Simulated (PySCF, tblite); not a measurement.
**C6H12FGaO: geometry, infrared bands and NMR shifts**

What infrared bands and NMR shifts should C6H12FGaO (`C=C(C)C(C)(C)[O][GaH][F]`) show?

Computed with tblite 0.8.0 and PySCF 2.14.0, with density-fitted response routines of our own, on a single molecule in the gas phase. Atoms are numbered from 0 throughout.

**1. The starting structure**

21 atoms, charge 0, multiplicity 1; geometry from: force field or distance geometry start.

Bonds of the start (Å): C0–C1 1.33, C1–C2 1.49, C1–C3 1.48, C3–C4 1.53, C3–C5 1.53, C3–O6 1.39, O6–Ga7 1.95, Ga7–F8 1.93, C0–H9 1.11, C0–H10 1.07, C2–H11 1.11, C2–H12 1.14, C2–H13 1.11, C4–H14 1.10, C4–H15 1.11, C4–H16 1.11, C5–H17 1.10, C5–H18 1.11, C5–H19 1.11, Ga7–H20 1.53.

**2. Geometry optimisation with GFN2-xTB**

Job settings and geometry (Å):

```
{"job": {"kind": "relax", "xc": "GFN2-xTB", "basis": "xTB"}, "charge": 0, "multiplicity": 1}
C     -2.024300    -0.591700     1.077800
C     -1.265100     0.205100     0.329500
C     -1.951600     1.357100    -0.316600
C      0.185600     0.016300     0.129900
C      0.608000    -1.223500     0.919300
C      0.516800    -0.326800    -1.319000
O      0.976200     1.085300     0.531800
Ga     2.871300     0.722700     0.228500
F      4.011300    -0.718300     0.816500
H     -3.093100    -0.316100     1.134800
H     -1.690000    -1.456900     1.610400
H     -2.292700     1.098100    -1.339300
H     -2.893600     1.577400     0.282300
H     -1.354500     2.295300    -0.276200
H      1.704100    -1.349800     0.926100
H      0.058500    -2.077700     0.476500
H      0.296500    -1.133200     1.976600
H      0.214800     0.474300    -2.016600
H      1.624800    -0.436100    -1.341400
H      0.086800    -1.312900    -1.610400
H      3.401400     2.128300    -0.066300
```

Command:

```bash
$ OMP_NUM_THREADS=1 python probes_run.py task.json out
```

This one command runs all jobs of the session in turn.

Output:

```text
step      E/eV     max force
  0    -789.10360    1.714
  1    -789.32488    1.287
  2    -789.45970    1.085
  3    -789.57377    0.931
  4    -789.71470    0.819
  5    -789.78259    0.744
  6    -789.82193    0.610
  7    -789.86508    0.558
  8    -789.92268    0.635
  9    -789.96495    0.542
 10    -789.98667    0.377
 11    -790.00192    0.274
 12    -790.01555    0.313
 13    -790.03163    0.398
 14    -790.05050    0.412
 15    -790.07136    0.323
 16    -790.08843    0.307
 17    -790.09810    0.240
 18    -790.10522    0.273
 19    -790.11288    0.250
 20    -790.12077    0.238
 21    -790.12851    0.237
 22    -790.13486    0.214
 23    -790.14061    0.194
 24    -790.14743    0.221
 25    -790.15534    0.231
 26    -790.16226    0.186
 27    -790.16700    0.159
 28    -790.17076    0.177
 29    -790.17517    0.185
 30    -790.18032    0.187
 31    -790.18554    0.140
 32    -790.19037    0.158
 33    -790.19504    0.159
 34    -790.19961    0.136
 35    -790.20375    0.123
 36    -790.20756    0.130
 37    -790.21172    0.148
 38    -790.21622    0.152
 39    -790.21971    0.115
 40    -790.22172    0.090
 41    -790.22303    0.080
 42    -790.22455    0.099
 43    -790.22635    0.132
 44    -790.22835    0.151
 45    -790.23023    0.106
 46    -790.23210    0.095
 47    -790.23344    0.088
 48    -790.23531    0.093
 49    -790.23645    0.068
 50    -790.23732    0.071
 51    -790.23812    0.074
 52    -790.23903    0.073
 53    -790.23973    0.060
 54    -790.24016    0.038
 55    -790.24046    0.038
 56    -790.24076    0.039
 57    -790.24106    0.040
 58    -790.24131    0.034
 59    -790.24151    0.033
 60    -790.24173    0.035
 61    -790.24202    0.045
 62    -790.24232    0.034
 63    -790.24251    0.029
 64    -790.24265    0.032
 65    -790.24280    0.032
 66    -790.24302    0.033
 67    -790.24333    0.035
 68    -790.24367    0.036
 69    -790.24395    0.032
 70    -790.24417    0.032
 71    -790.24436    0.030
 72    -790.24451    0.027
 73    -790.24463    0.021
 74    -790.24472    0.021
 75    -790.24478    0.016
 76    -790.24484    0.015
 77    -790.24490    0.019
 78    -790.24497    0.019
 79    -790.24504    0.018
 80    -790.24512    0.020
 81    -790.24520    0.019
 82    -790.24528    0.019
 83    -790.24535    0.019
 84    -790.24542    0.014
 85    -790.24547    0.013
 86    -790.24550    0.013
 87    -790.24553    0.012
 88    -790.24556    0.012
 89    -790.24561    0.017
 90    -790.24567    0.021
 91    -790.24574    0.020
 92    -790.24583    0.020
 93    -790.24591    0.019
 94    -790.24599    0.017
 95    -790.24604    0.014
 96    -790.24607    0.010
 97    -790.24609    0.008
```

Hardware: 1 thread of Arm Neoverse N1, shared host.

Step by step: (not every step is listed)

```csv
step,energy from step 0 (eV),largest force (eV/Å)
0,0.0000,1.7140
1,-0.2213,1.2872
2,-0.3561,1.0853
3,-0.4702,0.9313
4,-0.6111,0.8194
5,-0.6790,0.7439
6,-0.7183,0.6102
7,-0.7615,0.5579
8,-0.8191,0.6348
16,-0.9848,0.3073
24,-1.0438,0.2205
32,-1.0868,0.1579
40,-1.1181,0.0896
48,-1.1317,0.0927
56,-1.1372,0.0387
64,-1.1390,0.0317
72,-1.1409,0.0270
80,-1.1415,0.0195
88,-1.1420,0.0124
92,-1.1422,0.0203
93,-1.1423,0.0193
94,-1.1424,0.0173
95,-1.1424,0.0145
96,-1.1425,0.0099
97,-1.1425,0.0078
```

Close pairs (by a distance rule), those that changed most:

```csv
bond,before (Å),after (Å),change (Å)
O6–Ga7,1.953,1.718,-0.235
Ga7–F8,1.929,1.753,-0.176
C2–H12,1.138,1.086,-0.051
C1–C3,1.476,1.525,+0.049
C3–O6,1.389,1.424,+0.035
Ga7–H20,1.531,1.503,-0.028
C0–H9,1.105,1.077,-0.028
C5–H19,1.115,1.087,-0.027
```

The final coordinates are the input of the step that follows.

**3. Infrared spectrum with GFN2-xTB**

Job settings and geometry (Å):

```
{"job": {"kind": "ir", "xc": "GFN2-xTB", "basis": "xTB"}, "charge": 0, "multiplicity": 1}
C     -2.071774    -0.487850     1.131108
C     -1.248741     0.183471     0.341555
C     -1.681069     1.452201    -0.332463
C      0.181159    -0.256114     0.043633
C      0.644203    -1.435234     0.901343
C      0.312529    -0.632164    -1.437617
O      1.025333     0.859631     0.311012
Ga     2.694112     1.193157     0.548108
F      3.992432     0.015205     0.546396
H     -3.075643    -0.136583     1.303705
H     -1.807111    -1.401028     1.630885
H     -1.897190     1.269889    -1.384722
H     -2.577916     1.846193     0.137333
H     -0.887945     2.193792    -0.272510
H      1.696939    -1.624169     0.678458
H      0.068954    -2.331068     0.684180
H      0.552637    -1.181577     1.956760
H      0.108521     0.233414    -2.062766
H      1.335479    -0.962446    -1.626419
H     -0.380052    -1.431366    -1.690213
H      3.006223     2.649589     0.746464
```

Output:

```text
mode    cm-1     km/mol
  1      -8.9      1.18
  2      33.5      0.43
  3      62.8      2.17
  4      88.1     11.64
  5     131.6      0.76
  6     138.4     17.16
  7     185.6     13.46
  8     226.6      6.15
  9     263.4      0.75
 10     302.5     39.73
 11     305.0      0.92
 12     354.6      2.97
 13     370.8      2.29
 14     393.3      5.13
 15     410.5      8.37
 16     456.2     26.83
 17     461.4     97.53
 18     504.0     12.62
 19     529.9     23.76
 20     582.6     21.70
 21     711.7      1.24
 22     747.7     11.85
 23     899.8     30.93
 24     912.2      7.87
 25     944.7      1.40
 26     960.7      6.84
 27     981.0     81.60
 28    1001.8      1.38
 29    1025.3      7.59
 30    1042.3      4.82
 31    1147.1    102.99
 32    1172.2     47.59
 33    1188.6     18.85
 34    1276.5      2.99
 35    1376.4      8.01
 36    1390.4      4.77
 37    1393.3     12.80
 38    1419.6      2.18
 39    1464.2      2.38
 40    1469.2      0.90
 41    1475.0      6.38
 42    1481.1      9.26
 43    1482.9      2.15
 44    1494.1      0.92
 45    1719.1     12.48
 46    1902.2    170.59
 47    2970.8      9.66
 48    2983.3     45.40
 49    3003.0     21.96
 50    3010.4     22.42
 51    3034.1      6.31
 52    3036.9      6.88
 53    3039.2     18.24
 54    3042.3     52.10
 55    3048.4     29.56
 56    3106.0     35.95
 57    3149.0     27.76
```

Which atoms move in the most intense modes:

```csv
cm⁻¹,km/mol,atoms
302,39.7,H20 88 %
461,97.5,"F8 61 %, Ga7 23 %"
981,81.6,"O6 26 %, C3 15 %, H16 12 %, H17 12 %"
1147,103.0,"C3 44 %, H15 11 %, H19 10 %"
1172,47.6,"C3 25 %, C1 15 %"
1902,170.6,H20 99 %
2983,45.4,H18 87 %
3042,52.1,"H17 42 %, H15 34 %, H19 12 %"
```

**4. Shielding tensors: PBE0/pcSseg-1**

Same as in step 3 but for these lines:

```diff
@@ -1,2 +1,2 @@
-{"job": {"kind": "ir", "xc": "GFN2-xTB", "basis": "xTB"}, "charge": 0, "multiplicity": 1}
+{"job": {"kind": "nmr", "xc": "PBE0", "basis": "pcSseg-1"}, "charge": 0, "multiplicity": 1}
 C     -2.071774    -0.487850     1.131108
```

With the program's defaults for keys left out, this is: GIAO PBE0/pcSseg-1 NMR shielding, non-relativistic, gas phase.

Output:

```text
coarse grid: 78640 points
cycle   1  E = -2334.6048650543  dE =  3.977e-01  |g| = 1.384e+00  |ddm| = 4.185e+00
cycle   2  E = -2334.0650483293  dE =  5.398e-01  |g| = 2.247e+00  |ddm| = 2.125e+00
cycle   3  E = -2334.8379286815  dE = -7.729e-01  |g| = 3.478e-01  |ddm| = 1.587e+00
cycle   4  E = -2334.8588483006  dE = -2.092e-02  |g| = 1.119e-01  |ddm| = 3.249e-01
cycle   5  E = -2334.8605484009  dE = -1.700e-03  |g| = 5.207e-02  |ddm| = 1.103e-01
cycle   6  E = -2334.8610424269  dE = -4.940e-04  |g| = 6.615e-03  |ddm| = 3.737e-02
cycle   7  E = -2334.8610490270  dE = -6.600e-06  |g| = 1.986e-03  |ddm| = 6.206e-03
final grid: 167816 points
cycle   8  E = -2334.8611522815  dE =  2.343e-07  |g| = 2.602e-03  |ddm| = 4.261e-03
cycle   9  E = -2334.8611511429  dE =  1.139e-06  |g| = 3.710e-03  |ddm| = 3.957e-03
cycle  10  E = -2334.8611532877  dE = -2.145e-06  |g| = 4.650e-04  |ddm| = 2.457e-03
cycle  11  E = -2334.8611533256  dE = -3.792e-08  |g| = 4.277e-05  |ddm| = 3.074e-04
cycle  12  E = -2334.8611533259  dE = -3.047e-10  |g| = 1.647e-05  |ddm| = 5.196e-05
converged SCF energy = -2334.8611533259

GIAO shielding tensors (ppm)
atom      isotropic    diamagn.    paramagn.     s11        s22        s33       span
  0 C       72.422     252.836    -180.414    -26.477     89.976    153.766    180.243
  1 C       25.909     261.571    -235.662    -93.520     22.970    148.276    241.796
  2 C      166.181     246.166     -79.985    152.149    159.987    186.407     34.258
  3 C      107.173     241.015    -133.843     88.713     89.284    143.521     54.808
  4 C      151.951     251.496     -99.546    132.899    142.246    180.707     47.809
  5 C      151.347     250.591     -99.244    124.608    144.606    184.828     60.220
  6 O      182.519     403.391    -220.872     97.291    193.975    256.291    159.000
  7 Ga    1507.226    2641.310   -1134.084   1260.208   1551.598   1709.874    449.666
  8 F      318.427     476.879    -158.453    184.057    375.426    395.797    211.739
  9 H       26.595      30.656      -4.061     24.264     24.869     30.651      6.387
 10 H       26.597      33.240      -6.643     23.794     24.153     31.845      8.051
 11 H       29.710      29.615       0.095     25.302     28.640     35.187      9.885
 12 H       29.996      29.639       0.356     25.758     28.451     35.779     10.021
 13 H       28.911      30.330      -1.419     23.104     31.029     32.601      9.497
 14 H       29.987      32.659      -2.672     26.046     30.397     33.519      7.474
 15 H       29.966      32.586      -2.620     26.098     27.521     36.279     10.181
 16 H       30.048      32.889      -2.841     26.717     28.581     34.844      8.127
 17 H       29.806      32.352      -2.546     26.094     29.292     34.032      7.938
 18 H       30.356      32.539      -2.183     27.257     29.476     34.336      7.080
 19 H       30.611      31.968      -1.357     27.058     27.678     37.098     10.040
 20 H       26.963      28.328      -1.365     19.476     21.071     40.343     20.867
```

Run time: 2.2 min. Hardware: 1 thread of Arm Neoverse N1, shared host; peak memory 1.1 GiB.

Shifts follow as δ = σ(reference) − σ, with reference shieldings (ppm) from runs at the same level and on the same kind of geometry: 1H TMS 31.72, 13C TMS 186.9, 19F CFCl3 170.9, 17O H2O 336.1. The references are single molecules in the gas phase, so shifts against H2O, NH3, PH3, H3PO4 or CFCl3 are not on the usual liquid scales and can be off by tens of ppm. Atoms listed in one row are averaged.

```csv
atoms,environment,σ (ppm),δ (ppm)
C1,fully substituted alkene carbon,25.9,161.0
C0,terminal =CH2 carbon,72.4,114.5
C3,allylic fully substituted sp3 carbon bonded to O,107.2,79.8
"C4, C5",methyl carbon,151.6,35.3
C2,allylic methyl carbon,166.2,20.7
H9,hydrogen on a terminal =CH2 carbon,26.59,5.12
H10,hydrogen on a terminal =CH2 carbon,26.60,5.12
H20,"hydrogen on a Ga bonded to F, O",26.96,4.75
"H11, H12, H13",hydrogen on an allylic methyl carbon,29.54,2.18
"H14, H15, H16, H17, H18, H19",hydrogen on a methyl carbon,30.13,1.59
O6,"oxygen bonded to C, Ga",182.5,153.6
Ga7,"Ga bonded to F, O, H",1507,–
F8,fluorine bonded to Ga,318.4,-147.5
```

The run also stored atomic charges by several schemes (e):

```csv
atoms,Mulliken,IAO,Hirshfeld,ESP fit
C0,-0.06,-0.34,-0.12,-0.59
C1,-0.33,0.03,0.01,0.11
C2,-0.14,-0.43,-0.12,-0.43
C3,-0.10,0.24,0.09,0.75
"C4, C5",-0.19,-0.42,-0.13,-0.58
O6,-0.73,-0.60,-0.25,-0.69
Ga7,1.02,1.04,0.60,1.05
F8,-0.50,-0.54,-0.31,-0.47
```

Mayer bond orders: C0–C1 2.02, C1–C2 1.05, C1–C3 0.94, C3–C4 1.06, C3–C5 1.02, C3–O6 0.80, O6–Ga7 0.89, Ga7–F8 0.82.

The fields below are evaluated on a grid from the run's orbitals.

Frontier orbitals at PBE0/pcSseg-1, with the share of their density that lies nearest to each atom:

```csv
orbital,energy (eV),lies on
HOMO,-7.33,"C0, C1 about 36 % each"
LUMO,-0.69,Ga7 49 %; H20 22 %; F8 11 %
```

ELF in a plane through or near 8 of the atoms.

Ten even steps from '0' (0.00) to '9' (1.00):
```
0000000000000000000000000000
0000000000000000000000000000
0000000000000000000000000000
0000002653000005300000000000
0000027885000079951220000000
0000025763001069975883000000
0000002111256129959998000000
0000011242488505518996000000
0002565142743505885430000000
0004757311678574532000000000
0003757510124376275465100000
0001477200237852674787200000
0000011029974530366542000000
0000000079973650487310000000
0000000058746980187200000000
0000000002115990033000000000
0000000000001540000000000000
0000000000000000000000000000
0000000000000000000000000000
0000000000000000000000000000
```
The map spans 13.2 Å across and 10.0 Å up, centred on the molecule. Atoms in the plane (x, y in Å): C1 (1.3, 0.1), C2 (1.7, 1.5), C4 (-0.7, -1.6), O6 (-1.0, 0.8), F8 (-4.0, 0.0), H12 (2.6, 1.6), H13 (1.0, 2.2), H14 (-1.8, -1.7).

log10 of the density (e/Å³) in the same plane.

Values, 10 rows by 14 columns:
```
-4.0 -4.0 -4.0 -4.0 -4.0 -4.0 -4.0 -4.0 -4.0 -4.0 -4.0 -4.0 -4.0 -4.0
-4.0 -4.0 -3.7 -2.9 -2.7 -3.2 -3.8 -3.4 -3.0 -3.2 -3.8 -4.0 -4.0 -4.0
-4.0 -3.9 -2.8 -1.8 -1.4 -2.0 -2.4 -1.5 -0.8 -1.4 -1.9 -3.2 -4.0 -4.0
-4.0 -3.5 -2.3 -1.1 -0.3 -0.8 -0.6 -0.9  0.2  0.1 -0.6 -2.4 -4.0 -4.0
-4.0 -2.3 -0.8 -0.1  0.8  0.2  1.2 -0.7  0.1 -0.3 -1.2 -2.6 -4.0 -4.0
-4.0 -2.0 -0.1  0.8 -0.9 -0.8 -0.1  0.1  1.0 -0.2 -0.8 -2.1 -3.8 -4.0
-4.0 -3.6 -1.9 -1.5 -1.4  0.0  1.2 -0.5 -0.6 -0.2 -1.0 -2.3 -3.9 -4.0
-4.0 -4.0 -4.0 -3.5 -1.8 -0.7 -0.2 -0.5 -1.3 -1.2 -2.1 -3.3 -4.0 -4.0
-4.0 -4.0 -4.0 -4.0 -3.2 -2.3 -1.8 -1.8 -2.6 -2.8 -3.5 -4.0 -4.0 -4.0
-4.0 -4.0 -4.0 -4.0 -4.0 -4.0 -3.5 -3.5 -4.0 -4.0 -4.0 -4.0 -4.0 -4.0
```
The map spans 13.2 Å across and 10.0 Å up, centred on the molecule. Atoms in the plane (x, y in Å): C1 (1.3, 0.1), C2 (1.7, 1.5), C4 (-0.7, -1.6), O6 (-1.0, 0.8), F8 (-4.0, 0.0), H12 (2.6, 1.6), H13 (1.0, 2.2), H14 (-1.8, -1.7).

On the surface of density 0.002 e/bohr³ the electrostatic potential runs from -1.41 V near F8 to 2.60 V near Ga7.

**5. What came out**

| quantity | value |
| --- | --- |
| strongest single infrared mode (GFN2-xTB) | 1902 cm⁻¹, 171 km/mol |
| zero-point energy (GFN2-xTB) | 101.9 kcal/mol |
| 13C shifts against TMS (PBE0/pcSseg-1, means over atoms taken as alike) | 161.0, 114.5, 79.8, 35.3, 20.7 ppm |
| 1H shifts against TMS (PBE0/pcSseg-1, means over atoms taken as alike) | 5.12, 5.12, 4.75, 2.18, 1.59 ppm |
| 17O shifts against H2O (PBE0/pcSseg-1) | 153.6 ppm |
| 19F shifts against CFCl3 (PBE0/pcSseg-1) | -147.5 ppm |
| shieldings of Ga (PBE0/pcSseg-1) | Ga7 1507.2 ppm |
| surface potential, least and greatest | -1.41 V and 2.60 V |

In words: Relaxing lowered the energy by 1.142 eV in 97 steps; the close pair that moved most is O6–Ga7, from 1.953 to 1.718 Å. The lowest mode is slightly imaginary (9i cm⁻¹), a soft motion within the noise of the Hessian, so the minimum is not strictly shown. The strongest single mode, at 1902 cm⁻¹, moves mainly H20. GFN2-xTB is a fitted tight-binding method: band positions and strengths are rough. Its intensities can rank the bands wrongly. C1 (fully substituted alkene carbon) lies farthest downfield among carbon, at 161.0 ppm; as expected for a trigonal carbon in a double bond. At PBE0/pcSseg-1: Shielding is most anisotropic at Ga7 (span 450 ppm, paramagnetic term -1134 ppm). By nearest atom (PBE0/pcSseg-1), the HOMO sits on C0, C1 about 36 % each and the LUMO on Ga7 49 %; H20 22 %. Spin-orbit coupling is left out, which matters for shieldings and couplings at and beside the heavy atoms.
